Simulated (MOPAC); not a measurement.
# ZnHCl (SMILES [Cl][ZnH]) at PM7

Aim: the vertical ionisation energy of ZnHCl at PM7, from 2 runs. 

The calculation is run with MOPAC 23.2.5.

19 further runs of the same task are left out: 19 set aside as unsound or not needed.

## 1. The structure to begin with

The species is ZnHCl (3 atoms), meant as a singlet with charge 0. SMILES: `[Cl][ZnH]`. The shape was relaxed beforehand at PM7.

Bond lengths: Cl1–Zn2 2.131 Å, Zn2–H3 1.417 Å. Angles: Cl1–Zn2–H3 180.0°.

## 2. Vibrational wavenumbers at PM7

The input, calc.mop:

```
PM7 FORCE THERMO(200,600,200) AUX(PRECISION=6) THREADS=1
ClHZn frequencies
[Cl][ZnH]
Cl     1.625009 +1    -0.584946 +1     0.816823 +1
Zn    -0.190913 +1     0.052093 +1    -0.099040 +1
H     -1.397886 +1     0.475493 +1    -0.707708 +1
```

Started as:

```
$ mopac calc.mop
```

calc.out:

```text
MOPAC v23.2.5
PM7 CALCULATION RESULTS
[...]
           Empirical Formula: H Cl Zn  =     3 atoms
      MOLECULAR POINT GROUP   :   C*v
[...]
 DIPOLE           X         Y         Z       TOTAL
 POINT-CHG.     6.448     0.000     0.000     6.448
 HYBRID        -1.105    -0.000     0.000     1.105
 SUM            5.343    -0.000     0.000     5.343
          GRADIENT NORM =   0.00839
[...]
          ZERO POINT ENERGY       4.953 KCAL/MOL
[...]
 FREQUENCY           345.39         Cl1 -- Zn2         +91.1% (111.3%)    100.0%
[...]
 FREQUENCY           357.52         Zn2 -- H 3         +99.7% ( 98.8%)      0.0%
[...]
 FREQUENCY          2404.09         Zn2 -- H 3        +100.0% (100.0%)    100.0%
[...]
   TEMP. (K)   PARTITION FUNCTION   H.O.F.    ENTHALPY  HEAT CAPACITY ENTROPY
                                   KCAL/MOL   CAL/MOLE    CAL/K/MOL  CAL/K/MOL
 298.00  VIB.     0.1824D+01                   672.3650     4.7056     3.4507
         ROT.     0.1340D+04                   592.1869     1.9872    16.2965
         INT.     0.2445D+04                  1264.5519     6.6928    19.7472
         TRA.     0.9936D+27                  1480.4672     4.9680    39.7701
         TOT.                      -49.412    2745.0191    11.6608    59.5174
 200.00  VIB.     0.1279D+01                   258.8740     3.5712     1.7831
         ROT.     0.8996D+03                   397.4409     1.9872    15.5041
[...]
           FORCE CONSTANT IN CARTESIAN COORDINATES (Millidynes/A)
    ATOM   CHEMICAL       X               Y               Z
   NUMBER   SYMBOL  FORCE CONSTANT  FORCE CONSTANT  FORCE CONSTANT
      1      Cl        1.624418        0.032730        0.032730
      2      Zn        4.946689        0.199724        0.199724
      3       H        3.380563        0.071951        0.071951
[...]
 * JOB ENDED NORMALLY *
[...]
```

Wall time 0.06 s (1 thread of Arm Neoverse N1, shared host).

## 3. The doublet cation: the energy at PM7

The input, clhzn.mop:

```
pm7 1scf doublet charge=1 uhf disp aux(precision=6) t=10m threads=1
ClHZn, PM7

Cl 1.625009 1 -0.584946 1 0.816823 1
Zn -0.190913 1 0.052093 1 -0.099040 1
H -1.397886 1 0.475493 1 -0.707708 1
```

Started as:

```
$ mopac clhzn.mop
```

clhzn.out:

```text
MOPAC v23.2.5
PM7 CALCULATION RESULTS
[...]
           Empirical Formula: H Cl Zn  =     3 atoms
      MOLECULAR POINT GROUP   :   C*v
[...]
     SCF FIELD WAS ACHIEVED
[...]
                              SUM =        184.15246 KCAL/MOL = FINAL HEAT OF FORMATION
          TOTAL ENERGY            =       -300.17125 EV
          ELECTRONIC ENERGY       =       -419.94969 EV
          CORE-CORE REPULSION     =        119.77844 EV
          COSMO AREA              =         75.45 SQUARE ANGSTROMS
          COSMO VOLUME            =         54.24 CUBIC ANGSTROMS
          IONIZATION POTENTIAL    =         17.101191 EV
          ALPHA SOMO LUMO (EV)    =        -17.199 -3.780
          BETA  SOMO LUMO (EV)    =        -17.101 -9.956
          NO. OF ALPHA ELECTRONS  =          5
          NO. OF BETA  ELECTRONS  =          4
          MOLECULAR WEIGHT        =        101.8409         POINT GROUP:  C*v
[...]
                             CARTESIAN COORDINATES
   1   Cl        1.625009000    -0.584946000     0.816823000
   2   Zn       -0.190913000     0.052093000    -0.099040000
   3    H       -1.397886000     0.475493000    -0.707708000
           Empirical Formula: H Cl Zn  =     3 atoms
      MOLECULAR POINT GROUP   :   C*v
[...]
              NET ATOMIC CHARGES AND DIPOLE CONTRIBUTIONS
  ATOM NO.   TYPE          CHARGE      No. of ELECS.   s-Pop       p-Pop       d-Pop
    1         Cl           0.280011        6.7200     1.98517     4.73260     0.00222
    2         Zn           0.637645        1.3624     1.11463     0.24773
    3          H           0.082344        0.9177     0.91766
 DIPOLE           X         Y         Z       TOTAL
 POINT-CHG.    -1.014     0.356    -0.511     1.190
 HYBRID         0.995    -0.351     0.503     1.169
 SUM           -0.019     0.005    -0.008     0.021
[...]
                    (S**2)  =    0.751041
[...]
 * JOB ENDED NORMALLY *
[...]
```

It took 0.04 s on 1 thread of Arm Neoverse N1, shared host.

## 4. Outcome

At PM7:

```
                                          quantity           value
                     run 2, PM7: heat of formation  -49.4 kcal/mol
                      doublet cation: total energy    -11.03109 Eh
        doublet cation: HOMO energy (over α and β)       -17.10 eV
        doublet cation: LUMO energy (over α and β)        -9.96 eV
                 doublet cation: dispersion energy    -0.13 kJ/mol
                 doublet cation: heat of formation  184.2 kcal/mol
                              doublet cation: ⟨S²⟩           0.751
vertical ionisation energy (to the doublet cation)       10.128 eV
```

The vertical ionisation energy comes to 10.13 eV (234 kcal/mol).
